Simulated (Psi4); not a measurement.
# GeHOF3 (SMILES [OH][Ge]([F])([F])[F]), step by step, part 2 of 3

Psi4 1.11.

**3. A structure relaxation at PBE0-D4/def2-TZVP (density fitting) (run 2)**

The input, job.in:

```
memory 4400 mb

molecule geom {
  0 1
  O     -0.818296     0.304848     1.102292
  Ge     0.333607    -0.142998    -0.144084
  F      1.724825    -0.793296     0.635532
  F     -0.286556    -1.334851    -1.235690
  F      0.818520     1.203358    -1.119354
  H     -1.597822     0.753173     0.719504
  units angstrom
  symmetry c1
}

set reference rks
set scf_type df
set geom_maxiter 50
set max_force_g_convergence 0.0002

E, wfn = opt("pbe0-d4/def2-TZVP", return_wfn=True)
print_variables()
```

The run is started by

```bash
psi4 job.in job.out -n 2
```

job.out:

```text
Psi4 1.11 release

gradient() will perform analytic gradient computation.

   => Loading Basis Set <=

    Name: DEF2-TZVP
    Role: ORBITAL
    Keyword: BASIS

   => PBE0-D4(BJ,EEQ)ATM: Empirical Dispersion <=

        a1 =       0.400856
        a2 =       5.029288
       alp =      16.000000
        s6 =       1.000000
        s8 =       1.200655
        s9 =       1.000000
        ga =       3.000000
        gc =       2.000000
        wf =       6.000000

         ---------------------------------------------------------
                                   SCF
                              RKS Reference
                        2 Threads,   4196 MiB Core
         ---------------------------------------------------------

  ==> Geometry <==

    Molecular point group: c1
    Full point group: C1

    Geometry (in Angstrom), charge = 0, multiplicity = 1:

       Center              X                  Y                   Z               Mass
    ------------   -----------------  -----------------  -----------------  -----------------
         O           -1.175498689533     0.456992019347     1.271050707213    15.994914619570
         GE          -0.023595689533     0.009146019347     0.024674707213    73.921177761000
         F            1.367622310467    -0.641151980653     0.804290707213    18.998403162730
         F           -0.643758689533    -1.182706980653    -1.066931292787    18.998403162730
         F            0.461317310467     1.355502019347    -0.950595292787    18.998403162730
         H           -1.955024689533     0.905317019347     0.888262707213     1.007825032230

  Running in c1 symmetry.

  Rotational constants: A =      0.11475  B =      0.11200  C =      0.11095 [cm^-1]
  Rotational constants: A =   3440.24451  B =   3357.64126  C =   3326.32485 [MHz]
  Nuclear repulsion =  443.626944452675332

  Charge       = 0
  Multiplicity = 1
  Electrons    = 68
  Nalpha       = 34
  Nbeta        = 34

  ==> Algorithm <==

  SCF Algorithm Type is DF.
  DIIS enabled.
  MOM disabled.
  Fractional occupation disabled.
  Guess Type is SAD.
  Energy threshold   = 1.00e-08
  Density threshold  = 1.00e-08
  Integral threshold = 1.00e-12

  ==> Primary Basis <==

  Basis Set: DEF2-TZVP
    Blend: DEF2-TZVP
    Number of shells: 64
    Number of basis functions: 178
    Number of Cartesian functions: 205
    Spherical Harmonics?: true
    Max angular momentum: 3

  ==> DFT Potential <==

   => LibXC <=

    Version 7.1.2

   => Composite Functional: PBE0-D4BJEEQATM <=

    PBE0-d4bjeeqatm Hyb-GGA Exchange-Correlation Functional

    Deriv               =              1
    GGA                 =           TRUE
    Meta                =          FALSE

    Exchange Hybrid     =           TRUE
    MP2 Hybrid          =          FALSE

   => Exchange Functionals <=

    0.7500   Perdew, Burke & Ernzerhof

   => Exact (HF) Exchange <=

    0.2500               HF

   => Correlation Functionals <=

    1.0000   Perdew, Burke & Ernzerhof

   => LibXC Density Thresholds  <==

    XC_HYB_GGA_XC_PBEH:  1.00E-15

   => Molecular Quadrature <=

    Radial Scheme          =       TREUTLER
    Pruning Scheme         =           NONE
    Nuclear Scheme         =       TREUTLER

    Blocking Scheme        =         OCTREE
    BS radius alpha        =              1
    Pruning alpha          =              1
    Radial Points          =             75
    Spherical Points       =            302
    Total Points           =         130335
    Total Blocks           =           1028
    Max Points             =            256
    Max Functions          =            171
    Weights Tolerance      =       1.00E-15

   => Loading Basis Set <=

    Name: (DEF2-TZVP AUX)
    Role: JKFIT
    Keyword: DF_BASIS_SCF

  ==> Integral Setup <==

  DFHelper Memory: AOs need 0.144 GiB; user supplied 2.639 GiB.
  SCF_SUBTYPE=INCORE selected. In-core MEM_DF algorithm will be used.
  Using in-core AOs.

  ==> MemDFJK: Density-Fitted J/K Matrices <==

    J tasked:                   Yes
    K tasked:                   Yes
    wK tasked:                   No
    Memory [MiB]:              2702
    Algorithm:                 Core
    Schwarz Cutoff:           1E-12
    Mask sparsity (%):       4.5828
    Fitting Condition:        1E-10

   => Auxiliary Basis Set <=

  Basis Set: (DEF2-TZVP AUX)
    Blend: DEF2-UNIVERSAL-JKFIT
    Number of shells: 166
    Number of basis functions: 592
    Number of Cartesian functions: 763
    Spherical Harmonics?: true
    Max angular momentum: 5

  Cached 100.0% of DFT collocation blocks in 0.434 [GiB].

  Minimum eigenvalue in the overlap matrix is 3.9292471160E-03.
  Reciprocal condition number of the overlap matrix is 7.5812140147E-04.
    Using symmetric orthogonalization.

  ==> Pre-Iterations <==

  SCF Guess: Superposition of Atomic Densities via on-the-fly atomic UHF (no occupation information).

   -------------------------
    Irrep   Nso     Nmo
   -------------------------
     A        178     178
   -------------------------
    Total     178     178
   -------------------------

  ==> Iterations <==

                           Total Energy        Delta E     RMS |[F,P]|

   @DF-RKS iter SAD: -2448.34236186431099   -2.44834e+03   0.00000e+00
[... 2 lines left out ...]
   @DF-RKS iter   3: -2452.04320184518065   -2.29086e+00   1.12002e-03 ADIIS/DIIS
[... 2 lines left out ...]
   @DF-RKS iter   6: -2452.05240120095823   -8.72567e-06   4.67614e-05 DIIS
[... 2 lines left out ...]
   @DF-RKS iter   9: -2452.05242495952734   -4.16503e-09   5.94469e-07 DIIS
[... 2 lines left out ...]
  Energy and wave function converged.
[... 36 lines left out ...]
    Nuclear Repulsion Energy =            443.6269444526753318
[... 2 lines left out ...]
    DFT Exchange-Correlation Energy =     -89.8697559257510790
[... 2 lines left out ...]
    Total Energy =                      -2452.0524249627669633
[... 16 lines left out ...]
 Dipole Z            :         -1.6656347            1.7520333            0.0863986
[... 126 lines left out ...]
	Measures of convergence in internal coordinates in au.
[... 90 lines left out ...]
    Weights Tolerance      =       1.00E-15
[... 59 lines left out ...]
   @DF-RKS iter   1: -2452.05426742266854    5.05115e-02   1.30402e-04 ADIIS/DIIS
[... 2 lines left out ...]
   @DF-RKS iter   4: -2452.05446091593876   -2.68999e-07   6.08603e-06 DIIS
[... 2 lines left out ...]
   @DF-RKS iter   7: -2452.05446127780942   -1.56479e-09   9.32957e-08 DIIS
[... 8 lines left out ...]
    Final Occupation by Irrep:
[... 10 lines left out ...]
    One-Electron Energy =               -4315.2484171445021275
[... 2 lines left out ...]
    Empirical Dispersion Energy =          -0.0032348365005652
[... 16 lines left out ...]
 Dipole X            :          1.9285080           -2.7059976           -0.7774897
[... 45 lines left out ...]
    Weights Tolerance      =       1.00E-15
[... 56 lines left out ...]
	   Step    Total Energy     Delta E     Max Force     RMS Force      Max Disp      RMS Disp
[... 94 lines left out ...]
                           Total Energy        Delta E     RMS |[F,P]|
[... 3 lines left out ...]
   @DF-RKS iter   2: -2452.05450987839276    6.86119e-06   3.31408e-05 DIIS
[... 2 lines left out ...]
   @DF-RKS iter   5: -2452.05452160200593   -1.02236e-08   2.93453e-07 DIIS
[... 2 lines left out ...]
   @DF-RKS iter   8: -2452.05452160283494   -7.73070e-12   3.42432e-09 DIIS
[... 13 lines left out ...]
  @DF-RKS Final Energy: -2452.05452160283494
[... 5 lines left out ...]
    Two-Electron Energy =                1502.0933204631796798
[... 2 lines left out ...]
    VV10 Nonlocal Energy =                  0.0000000000000000
[... 16 lines left out ...]
 Dipole Y            :         -0.8125769            1.2049637            0.3923868
[... 94 lines left out ...]
	                                 ==> Convergence Check <==
[... 8 lines left out ...]
	  Convergence Criteria              o    2.00e-04 *             o             o             o
[... 94 lines left out ...]
   @DF-RKS iter   0: -2452.05476558951113   -2.45205e+03   5.91067e-05
[... 2 lines left out ...]
   @DF-RKS iter   3: -2452.05453153222516   -4.52797e-07   1.59215e-06 DIIS
[... 2 lines left out ...]
   @DF-RKS iter   6: -2452.05453155885698   -3.41061e-10   2.58140e-08 DIIS
[... 28 lines left out ...]
    Final Occupation by Irrep:
[... 10 lines left out ...]
    One-Electron Energy =               -4314.9704648861898022
[... 2 lines left out ...]
    Empirical Dispersion Energy =          -0.0032341719630093
[... 16 lines left out ...]
 Dipole X            :          1.9340805           -2.7204402           -0.7863597
[... 45 lines left out ...]
    Weights Tolerance      =       1.00E-15
[... 1 line left out ...]
  -Total Gradient:
     Atom            X                  Y                   Z
    ------   -----------------  -----------------  -----------------
       1       -0.000163659907     0.000193209339     0.000062800289
       2        0.000367838186    -0.000115705173     0.000103870653
       3       -0.000067268709     0.000026525052    -0.000017787955
       4       -0.000035145996    -0.000009518626    -0.000008404016
       5        0.000033676207    -0.000013229088    -0.000011269257
       6        0.000127909473    -0.000026175357    -0.000034084563

	total time  =         23 seconds =       0.38 minutes

    			-----------------------------------------

    			 OPTKING 3.0: for geometry optimizations

    			        with contributions from

    			-----------------------------------------

	                            ===> Fragment 1 <==

	 Z (Atomic Numbers)          Masses                          Geom
	       8.000000            15.994915         -2.20192496  0.86023443  2.34845072
	      32.000000            73.921178         -0.04325505  0.01530855  0.04720107
	       9.000000            18.998403          2.54515307 -1.18963202  1.49469260
	       9.000000            18.998403         -1.19130404 -2.20295001 -1.98294343
	       9.000000            18.998403          0.86317445  2.51844574 -1.76258288
	       1.000000             1.007825         -3.67409034  1.70286676  1.69654296

	 - Coordinate -           - BOHR/RAD -       - ANG/DEG -
	 R(1,2)           =         3.266421           1.728515
	 R(1,6)           =         1.817219           0.961631
	 R(2,3)           =         3.201089           1.693943
[... 11 lines of this table left out ...]
	 D(5,2,1,6)       =         0.956904          54.826542

	        --- Internal Coordinate Step in ANG or DEG, aJ/ANG or AJ/DEG ---
	-------------------------------------------------------------------------------
	           Coordinate      Previous         Force          Change          New
	           ----------      --------        ------          ------        ------
	               R(1,2)       1.72852       -0.00109       -0.00029       1.72822
	               R(1,6)       0.96163        0.00081        0.00006       0.96169
	               R(2,3)       1.69394        0.00097        0.00019       1.69414
[... 11 lines of this table left out ...]
	           D(5,2,1,6)      54.82654        0.00000       -0.05084      54.77570
	-------------------------------------------------------------------------------

	                                 ==> Convergence Check <==

	Measures of convergence in internal coordinates in au.

	Criteria marked as inactive (o), active & met (*), and active & unmet ( ).

	----------------------------------------------------------------------------------------------
	   Step    Total Energy     Delta E     Max Force     RMS Force      Max Disp      RMS Disp
	----------------------------------------------------------------------------------------------
	  Convergence Criteria              o    2.00e-04 *             o             o             o
	----------------------------------------------------------------------------------------------
	     4   -2452.05453156   -9.96e-06 o    1.32e-04 *    8.39e-05 o    2.17e-03 o    8.71e-04 o  ~
	----------------------------------------------------------------------------------------------

Next Geometry in Ang
	Fragment 1 (Ang)

	    O  -1.1652458084   0.4547475352   1.2423944911
	   Ge  -0.0233190495   0.0081282261   0.0244897059
	    F   1.3464015889  -0.6292438653   0.7911186042
	    F  -0.6297447312  -1.1663269163  -1.0496439996
	    F   0.4570909780   1.3326906601  -0.9328755433
	    H  -1.9443276453   0.9018670276   0.8989230473

    Final optimized geometry and variables:
    Molecular point group: c1
    Full point group: C1

    Geometry (in Angstrom), charge = 0, multiplicity = 1:

    O           -1.165208506383     0.455216458418     1.242746599868
    GE          -0.022889584740     0.008100933385     0.024977732351
    F            1.346837000280    -0.629526156415     0.790957263211
    F           -0.630410947089    -1.165750941713    -1.049328473100
    F            0.456772246698     1.332704090813    -0.932718689876
    H           -1.944244876252     0.901118282947     0.897771873130

  Variable Map:
  ----------------------------------------------------------------------------
  "CURRENT ENERGY"                                  =>   -2452.054531558864
  "CURRENT REFERENCE ENERGY"                        =>   -2452.054531558864
  "DD SOLVATION ENERGY"                             =>       0.000000000000
  "DFT FUNCTIONAL TOTAL ENERGY"                     =>   -2452.051297386901
  "DFT TOTAL ENERGY"                                =>   -2452.054531558864
  "DFT VV10 ENERGY"                                 =>       0.000000000000
  "DFT XC ENERGY"                                   =>     -89.912437226862
  "DISPERSION CORRECTION ENERGY"                    =>      -0.003234171963
  "GRID ELECTRONS ALPHA"                            =>      33.999984535870
  "GRID ELECTRONS BETA"                             =>      33.999984535870
  "GRID ELECTRONS TOTAL"                            =>      67.999969071740
  "NUCLEAR REPULSION ENERGY"                        =>     450.718648448035
  "ONE-ELECTRON ENERGY"                             =>   -4314.970464886190
  "OPTIMIZATION ITERATIONS"                         =>       4.000000000000
  "PBE0-D4(BJ,EEQ)ATM DISPERSION CORRECTION ENERGY" =>      -0.003234171963
  "PCM POLARIZATION ENERGY"                         =>       0.000000000000
  "PE ENERGY"                                       =>       0.000000000000
  "SCF ITERATION ENERGY"                            =>   -2452.054531558864
  "SCF ITERATIONS"                                  =>       7.000000000000
  "SCF TOTAL ENERGY"                                =>   -2452.054531558864
  "TWO-ELECTRON ENERGY"                             =>    1502.112956278115
  "XC GRID RADIAL POINTS"                           =>      75.000000000000
  "XC GRID SPHERICAL POINTS"                        =>     302.000000000000
  "XC GRID TOTAL POINTS"                            =>  130303.000000000000

  Array Variable Map:
  ----------------------------------------------------------------------------
  "-D GRADIENT"                                     =>      -0.000080654450 ... -0.000001496010 6 by 3
  "CURRENT DIPOLE"                                  =>      -0.786359682099 ... 0.089623089574 1 by 3
  "CURRENT GRADIENT"                                =>      -0.000163659907 ... -0.000034084563 6 by 3
  "DFT TOTAL GRADIENT"                              =>      -0.000163659907 ... -0.000034084563 6 by 3
  "DISPERSION CORRECTION GRADIENT"                  =>      -0.000080654450 ... -0.000001496010 6 by 3
  "PBE0-D4(BJ,EEQ)ATM DISPERSION CORRECTION GRADIENT" =>      -0.000080654450 ... -0.000001496010 6 by 3
  "SCF DIPOLE"                                      =>      -0.786359682099 ... 0.089623089574 1 by 3
  "SCF TOTAL ENERGIES"                              =>   -2452.054765589511 ... -2452.054531558864 1 by 8
  "SCF TOTAL GRADIENT"                              =>      -0.000163659907 ... -0.000034084563 6 by 3

    Psi4 run time: 0:05:20.13

[set-up sections that repeat, and orbital energies of the middle runs, are left out above]
```

Standard output:

```text
Optimizer: Optimization complete!
```

It took 5.4 min on 2 threads of Intel Xeon at 2.50GHz (Skylake/Cascade Lake), shared host; peak memory 1.1 GiB.

Step by step:

```tsv
step	energy from the first frame kept (eV)	largest force (eV/Å)
0	0.0000	0.9236
1	-0.0554	0.1589
2	-0.0571	0.0732
3	-0.0573	0.0205
```

After the run. Bond lengths: O1–Ge2 1.729 Å, Ge2–F3 1.694 Å, Ge2–F4 1.703 Å, Ge2–F5 1.703 Å, O1–H6 0.962 Å. Angles: O1–Ge2–F3 108.3°, O1–Ge2–F4 112.8°, O1–Ge2–F5 112.4°, F3–Ge2–F4 108.3°, F3–Ge2–F5 108.6°, F4–Ge2–F5 106.4°, Ge2–O1–H6 113.7°.

Runs 3 to 6 aren't shown in full; the table further down has their settings and results.

(Continued in part 3 of 3.)
